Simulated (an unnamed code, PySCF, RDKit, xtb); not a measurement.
**[GaNH3SeF2]+: a search for the lowest isomer**

Given the formula [GaNH3SeF2]+ (charge +1) and nothing else, which arrangement of the atoms is the most stable in the gas at 600 K, and what are its properties?

The funnel: GFN2-xTB relaxations, single points with a density functional, relaxations at r2SCAN-D4/def2-SVP, harmonic vibrations, and a last energy at a higher level. All values are calculated.

9 further runs of the same task are left out: 2 for a known fault of the program, 7 set aside as unsound or not needed.

## (1) Possible bonding patterns

A program enumerates the bonding patterns with one Lewis structure each (two rings at most, one unusual centre or charged pair), with their diastereomers. O–O, O–halogen and N–halogen bonds and N–N–N chains are not drawn. That gives 31 candidates.

c160 F[Se+](F)[NH][GaH2]; c175 [F][Ga@H-]1[NH2+][Se@+]1F; c180 [NH2][Ga+][SeH](F)F; c310 F[SeH](F)[NH2+][Ga] (triplet); c369 [F][Ga-]1([F])[NH2+][SeH+]1; c374 [NH2][Ga]([F])[SeH+]F; c380 [NH2+]=[Se+][GaH-]([F])[F]; c381 N[Se](F)(F)[GaH+]; c385 [F][GaH-]([F])[NH+]=[SeH+]; c391 [NH3+][Ga]([F])[Se]F; c436 [F][Ga]1[NH2+][Se@@H]1F; c449 [F][GaH2-]/[NH+]=[Se+]\F; c455 N[Se@H](F)[Ga+][F]; c456 [NH2][GaH][Se+](F)F; c469 [NH3+][Se][Ga]([F])[F]; c512 [F][Ga]([F])[NH][SeH2+]; c548 [F][GaH2-]/[NH+]=[Se+]/F; c606 [NH+]#[Se](F)(F)[GaH2]; c613 N[SeH+][Ga]([F])[F]; c625 [F][Ga]([F])[NH2+][SeH]; c701 N[Se@+](F)[GaH][F]; c741 [F][GaH][NH2+][Se]F; c742 [F][Ga@@H-]1[NH2+][Se@+]1F; c750 F[SeH](F)#[N+][GaH2]; c773 [NH3+][Se](F)(F)[Ga] (triplet); c782 [NH3+][Se](F)(F)[Ga]; c843 F[Se]1(F)[NH2+][GaH]1; c858 F[SeH](F)[NH][GaH+]; c912 [NH+]#[Se@H](F)[GaH][F]; c924 [F][GaH][NH][SeH+]F; c931 F[SeH](F)[NH2+][Ga].

Candidates are built by distance geometry, with a force field where one applies, in up to four conformers (letters a to d). 8 starts with atoms placed at random are added, to find patterns that the rules miss.

Q: Predict the outcome of this search (final energies at CCSD(T)/def2-SVP + MP2/def2-TZVPP - MP2/def2-SVP).

| quantity | value |
| --- | --- |
| lowest structure found | [NH3+][Se][Ga]([F])[F], singlet, Cs |
| next finalist | [NH3+][Ga]([F])[Se]F, singlet, 12.1 kcal/mol higher in G |
| share at equilibrium, among the finalists | 100.0 % |
| harmonic wavenumbers, lowest and highest (r2SCAN-D4/def2-SVP) | 84 and 3513 cm⁻¹ |
| rotational constants, same geometry | 0.1224, 0.04432, 0.03272 cm⁻¹ |
| HOMO energy (PBE0/def2-TZVPD) | -13.21 eV |
| LUMO energy (PBE0/def2-TZVPD) | -7.74 eV |
| HOMO–LUMO gap (PBE0/def2-TZVPD) | 5.47 eV |
| lowest excitation (TD-PBE0/def2-SVPD) | 3.76 eV (f = 0.000) |
| strongest of the states computed, same level | 7.15 eV (f = 0.182) |
| lowest triplet excitation, same level, Tamm-Dancoff | 2.92 eV |
| vertical ionisation energy | 15.48 eV |
| vertical recombination energy (electron added) | 5.79 eV |
| vertical triplet less singlet | +3.00 eV |

The lowest structure found is `[NH3+][Se][Ga]([F])[F]`. Among the finalists first place is clear (12.1 kcal/mol); structures outside the list aren't covered. r2SCAN-D4/def2-SVP, r2SCAN-D4/def2-SVP, relaxed, HF/def2-SVP and MP2/def2-SVP already put its bonding pattern lowest among the structures in one piece. Lowest found is not proven lowest: the search is finite, and each finalist counts with one conformer. Patterns outside the rules of the enumeration were met only by chance.
